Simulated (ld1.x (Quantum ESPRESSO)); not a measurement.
**Bi: generating and testing an ultrasoft potential**

Do these settings give a usable potential? It is generated, then checked for transferability, scattering, ghosts and hardness.

Method: ld1.x (Quantum ESPRESSO) 7.5, LDA (PZ), fully relativistic.

## 1. Starting point

The settings as typed:

```
element                 : bismuth (Bi, Z = 83)
type                    : ultrasoft
frozen core             : [Xe] 4f14
valence charge          : 15
reference configuration : 5d10 6s2 6p3
partial waves           : 6s (bound): rcut 1.95, rcutus 2.15 bohr; 6s channel at 3.15 Ry: rcut 1.95, rcutus 2.15 bohr; 6p (bound): rcut 2.05, rcutus 2.40 bohr; 6p channel at 3.5 Ry: rcut 2.05, rcutus 2.40 bohr; 5d (bound): rcut 1.85, rcutus 2.20 bohr; 5d channel at -1.65 Ry: rcut 1.85, rcutus 2.20 bohr
local potential         : all-electron potential smoothed inside 1.95 bohr (lloc = -1)
core correction         : not asked for
augmentation charge     : PSQ, radius 1.85 bohr
```

## 2. Generating the potential

Input file Bi.in:

```
 &input
   title='Bi', zed=83., rel=2, dft='PZ', iswitch=3,
   config='[Xe] 4f14 5d10 6s2 6p3', rel_dist='average',
   nld=5, rlderiv=2.60, eminld=-4.0, emaxld=5.0, deld=0.02
 /
 &inputp
   pseudotype=3, tm=.true., lloc=-1, rcloc=1.95,
   nlcc=.false.,
   which_augfun='PSQ', rmatch_augfun=1.85,
   file_pseudopw='Bi.UPF', file_wfcaegen='ae.wfc', file_wfcncgen='nc.wfc', file_beta='beta', file_chi='chi', file_wfcusgen='us.wfc'
 /
6
6S  1  0   2.00   0.00  1.95  2.15  0.0
6S  1  0   0.00   3.15  1.95  2.15  0.0
6P  2  1   3.00   0.00  2.05  2.40  0.0
6P  2  1   0.00   3.50  2.05  2.40  0.0
5D  3  2  10.00   0.00  1.85  2.20  0.0
5D  3  2   0.00  -1.65  1.85  2.20  0.0
 &test
   configts(1)='5d10 6s2 6p3'
 /
```

Started as:

```console
$ ld1.x < Bi.in > Bi.out
```

The output, Bi.out (without the banner and most projector matrices):

```text
     Program LD1 v.7.5
     --------------------------- All-electron run ----------------------------

     Bi
     dirac relativistic calculation

     atomic number is 83.00
     dft =PZ   lsd =0 sic =0 latt =0  beta=0.20 tr2=1.0E-14
     Exchange-correlation= PZ
                           (   1   1   0   0   0   0   0)
     mesh =1283 r(mesh) = 100.09897 a.u. xmin = -7.00 dx = 0.01250
     1 Ry =  13.60569312 eV, c = 137.03599908

     n l j   nl                  e(Ry)          e(Ha)          e(eV)
     Spin orbit split results
     1 0 0.5 1S 1( 2.00)     -6648.0979     -3324.0490    -90451.9799
     2 0 0.5 2S 1( 2.00)     -1193.4951      -596.7476    -16238.3283
     2 1 0.5 2P 1( 2.00)     -1146.8843      -573.4421    -15604.1555
     2 1 1.5 2P 1( 4.00)      -976.5325      -488.2662    -13286.4009
     3 0 0.5 3S 1( 2.00)      -288.0205      -144.0103     -3918.7191
     3 1 0.5 3P 1( 2.00)      -266.9412      -133.4706     -3631.9195
     3 1 1.5 3P 1( 4.00)      -228.8058      -114.4029     -3113.0619
     4 0 0.5 4S 1( 2.00)       -66.0391       -33.0195      -898.5076
     4 1 0.5 4P 1( 2.00)       -56.8804       -28.4402      -773.8969
     4 1 1.5 4P 1( 4.00)       -47.4632       -23.7316      -645.7695
     3 2 1.5 3D 1( 4.00)      -194.2003       -97.1002     -2642.2298
     3 2 2.5 3D 1( 6.00)      -186.1111       -93.0555     -2532.1704
     5 0 0.5 5S 1( 2.00)       -11.5717        -5.7858      -157.4404
     5 1 0.5 5P 1( 2.00)        -8.3852        -4.1926      -114.0867
     5 1 1.5 5P 1( 4.00)        -6.5548        -3.2774       -89.1831
     4 2 1.5 4D 1( 4.00)       -32.5522       -16.2761      -442.8954
     4 2 2.5 4D 1( 6.00)       -30.7948       -15.3974      -418.9846
     4 3 2.5 4F 1( 6.00)       -11.4210        -5.7105      -155.3907
     4 3 3.5 4F 1( 8.00)       -11.0172        -5.5086      -149.8960
     5 2 1.5 5D 1( 4.00)        -2.1209        -1.0604       -28.8560
     5 2 2.5 5D 1( 6.00)        -1.8991        -0.9496       -25.8388
     6 0 0.5 6S 1( 2.00)        -1.0786        -0.5393       -14.6757
     6 1 0.5 6P 1( 1.00)        -0.4578        -0.2289        -6.2283
     6 1 1.5 6P 1( 2.00)        -0.3132        -0.1566        -4.2608
     Averaged results
     1 0     1S 1( 2.00)     -6648.0979     -3324.0490    -90451.9799
     2 0     2S 1( 2.00)     -1193.4951      -596.7476    -16238.3283
     2 1     2P 1( 6.00)     -1033.3164      -516.6582    -14058.9858
     3 0     3S 1( 2.00)      -288.0205      -144.0103     -3918.7191
     3 1     3P 1( 6.00)      -241.5176      -120.7588     -3286.0145
     4 0     4S 1( 2.00)       -66.0391       -33.0195      -898.5076
     4 1     4P 1( 6.00)       -50.6022       -25.3011      -688.4786
     3 2     3D 1(10.00)      -189.3468       -94.6734     -2576.1941
     5 0     5S 1( 2.00)       -11.5717        -5.7858      -157.4404
     5 1     5P 1( 6.00)        -7.1650        -3.5825       -97.4843
     4 2     4D 1(10.00)       -31.4978       -15.7489      -428.5489
     4 3     4F 1(14.00)       -11.1902        -5.5951      -152.2509
     5 2     5D 1(10.00)        -1.9878        -0.9939       -27.0457
     6 0     6S 1( 2.00)        -1.0786        -0.5393       -14.6757
     6 1     6P 1( 3.00)        -0.3614        -0.1807        -4.9166

     final scf error:  8.3E-15 reached in  29 iterations

     Etot =  -43139.876446 Ry,  -21569.938223 Ha, -586947.920282 eV

     Ekin =   50453.525438 Ry,   25226.762719 Ha,  686455.184083 eV
     Encl = -109414.714322 Ry,  -54707.357161 Ha,-1488663.026208 eV
     Eh   =   16595.305260 Ry,    8297.652630 Ha,  225790.630651 eV
     Exc  =    -773.992821 Ry,    -386.996411 Ha,  -10530.708808 eV

     normalization and overlap integrals

     s(1S/1S) =  1.000000  <r> =   0.0158  <r2> =    0.0003  r(max) =   0.0096
     s(2S/2S) =  1.000000  <r> =   0.0658  <r2> =    0.0052  r(max) =   0.0561
     s(2P/2P) =  1.000000  <r> =   0.0539  <r2> =    0.0036  r(max) =   0.0415
     s(2P/2P) =  1.000000  <r> =   0.0629  <r2> =    0.0048  r(max) =   0.0489
     s(3S/3S) =  1.000000  <r> =   0.1711  <r2> =    0.0336  r(max) =   0.1582
     s(3P/3P) =  1.000000  <r> =   0.1616  <r2> =    0.0305  r(max) =   0.1486
     s(3P/3P) =  1.000000  <r> =   0.1781  <r2> =    0.0368  r(max) =   0.1643
     s(4S/4S) =  1.000000  <r> =   0.3771  <r2> =    0.1607  r(max) =   0.3565
     s(4P/4P) =  1.000000  <r> =   0.3779  <r2> =    0.1627  r(max) =   0.3521
     s(4P/4P) =  1.000000  <r> =   0.4128  <r2> =    0.1937  r(max) =   0.3843
     s(3D/3D) =  1.000000  <r> =   0.1545  <r2> =    0.0280  r(max) =   0.1279
     s(3D/3D) =  1.000000  <r> =   0.1595  <r2> =    0.0297  r(max) =   0.1312
     s(5S/5S) =  1.000000  <r> =   0.8308  <r2> =    0.7736  r(max) =   0.7739
     s(5P/5P) =  1.000000  <r> =   0.8843  <r2> =    0.8816  r(max) =   0.8034
     s(5P/5P) =  1.000000  <r> =   0.9749  <r2> =    1.0722  r(max) =   0.8879
     s(4D/4D) =  1.000000  <r> =   0.4163  <r2> =    0.2002  r(max) =   0.3748
     s(4D/4D) =  1.000000  <r> =   0.4274  <r2> =    0.2108  r(max) =   0.3843
     s(4F/4F) =  1.000000  <r> =   0.4381  <r2> =    0.2292  r(max) =   0.3391
     s(4F/4F) =  1.000000  <r> =   0.4443  <r2> =    0.2356  r(max) =   0.3434
     s(5D/5D) =  1.000000  <r> =   1.2117  <r2> =    1.7004  r(max) =   1.0188
     s(5D/5D) =  1.000000  <r> =   1.2564  <r2> =    1.8314  r(max) =   1.0446
     s(6S/6S) =  1.000000  <r> =   2.1706  <r2> =    5.3381  r(max) =   1.8798
     s(6P/6P) =  1.000000  <r> =   2.7364  <r2> =    8.6570  r(max) =   2.2115
     s(6P/6P) =  1.000000  <r> =   3.1834  <r2> =   11.7651  r(max) =   2.5374

     ------------------------ End of All-electron run ------------------------

     --------------------- Generating US pseudopotential ---------------------

      Generating local potential from pseudized AE potential:
      Matching radius rcloc =   1.9500

      Local pseudo, rcloc= 1.927 Estimated cut-off energy=     6.77 Ry

     Fully relativistic calculation: |psi|^2

     Wfc 6S LC norm =  0.99988322 SC norm =  0.00011471 missing  0.00000207

     Wfc 6P LC norm =  0.99992900 SC norm =  0.00007072 missing  0.00000028

     Wfc 6P LC norm =  0.99994878 SC norm =  0.00004642 missing  0.00000480

     Wfc 5D LC norm =  0.99963558 SC norm =  0.00036439 missing  0.00000003

     Wfc 5D LC norm =  0.99965939 SC norm =  0.00034027 missing  0.00000034
      Wfc-us  6S rcutus= 2.130  Estimated cut-off energy=    10.35 Ry
      Wfc-us  6S rcutus= 2.130  Estimated cut-off energy=    19.86 Ry
      Wfc-us  6P rcutus= 2.414  Estimated cut-off energy=    13.08 Ry
      Wfc-us  6P rcutus= 2.414  Estimated cut-off energy=    12.69 Ry
      Wfc-us  6P rcutus= 2.414  Estimated cut-off energy=    24.95 Ry
      Wfc-us  6P rcutus= 2.414  Estimated cut-off energy=    22.36 Ry
      Wfc-us  5D rcutus= 2.184  Estimated cut-off energy=    25.78 Ry
      Wfc-us  5D rcutus= 2.184  Estimated cut-off energy=    25.64 Ry
      Wfc-us  5D rcutus= 2.184  Estimated cut-off energy=    38.49 Ry
      Wfc-us  5D rcutus= 2.184  Estimated cut-off energy=    30.66 Ry

      Problem with multipole  5  1:  5  1 l3=  2     -0.0000131

     Q pseudized with Bessel functions
     Expected ecutrho=     123.6770 due to l1=  2   l2=  2

     ------------------- End of pseudopotential generation -------------------

     [... the all-electron block is printed once more ...]


     Computing logarithmic derivative in   2.58553
     Computing logarithmic derivative in   2.58553
     Computing the partial wave expansion
     R is outside the sphere for l=    0 j= 0.50
     R is outside the sphere for l=    0 j= 0.50
     R is outside the sphere for l=    1 j= 0.50
     R is outside the sphere for l=    1 j= 0.50
     R is outside the sphere for l=    1 j= 1.50
     R is outside the sphere for l=    1 j= 1.50
     R is outside the sphere for l=    2 j= 1.50
     R is outside the sphere for l=    2 j= 1.50
     R is outside the sphere for l=    2 j= 2.50
     R is outside the sphere for l=    2 j= 2.50

     ---------------------- Testing the pseudopotential ----------------------

     Bi
     dirac relativistic calculation

     atomic number is 83.00   valence charge is 15.00
     dft =PZ   lsd =0 sic =0 latt =0  beta=0.20 tr2=1.0E-14
     mesh =1283 r(mesh) = 100.09897 xmin = -7.00 dx = 0.01250

     n l  j  nl             e AE (Ry)       e PS (Ry)    De AE-PS (Ry)
     3 2 1.5 5D   1( 4.00)       -2.12088       -2.12088       -0.00000
     3 2 2.5 5D   1( 6.00)       -1.89911       -1.89911        0.00000
     1 0 0.5 6S   1( 2.00)       -1.07864       -1.07865        0.00000
     2 1 0.5 6P   1( 1.00)       -0.45777       -0.45777       -0.00000
     2 1 1.5 6P   1( 2.00)       -0.31316       -0.31316        0.00000

     eps = 7.2E-15  iter =  3

     Etot =  -43139.876446 Ry,  -21569.938223 Ha, -586947.920282 eV
     Etotps =  -144.270970 Ry,     -72.135485 Ha,   -1962.906549 eV

     Ekin =      26.447211 Ry,      13.223605 Ha,     359.832635 eV
     Encl =    -315.475667 Ry,    -157.737833 Ha,   -4292.265112 eV
     Ehrt =     126.076505 Ry,      63.038252 Ha,    1715.358233 eV
     Ecxc =     -15.847349 Ry,      -7.923674 Ha,    -215.614163 eV
     Epseu=      34.528330 Ry,      17.264165 Ha,     469.781857 eV

     ---------------------- End of pseudopotential test ----------------------
```

Wall time 2.7 s (1 thread, shared host). This counts the later configuration tests of the new file too.

[end of part 1 of 2]
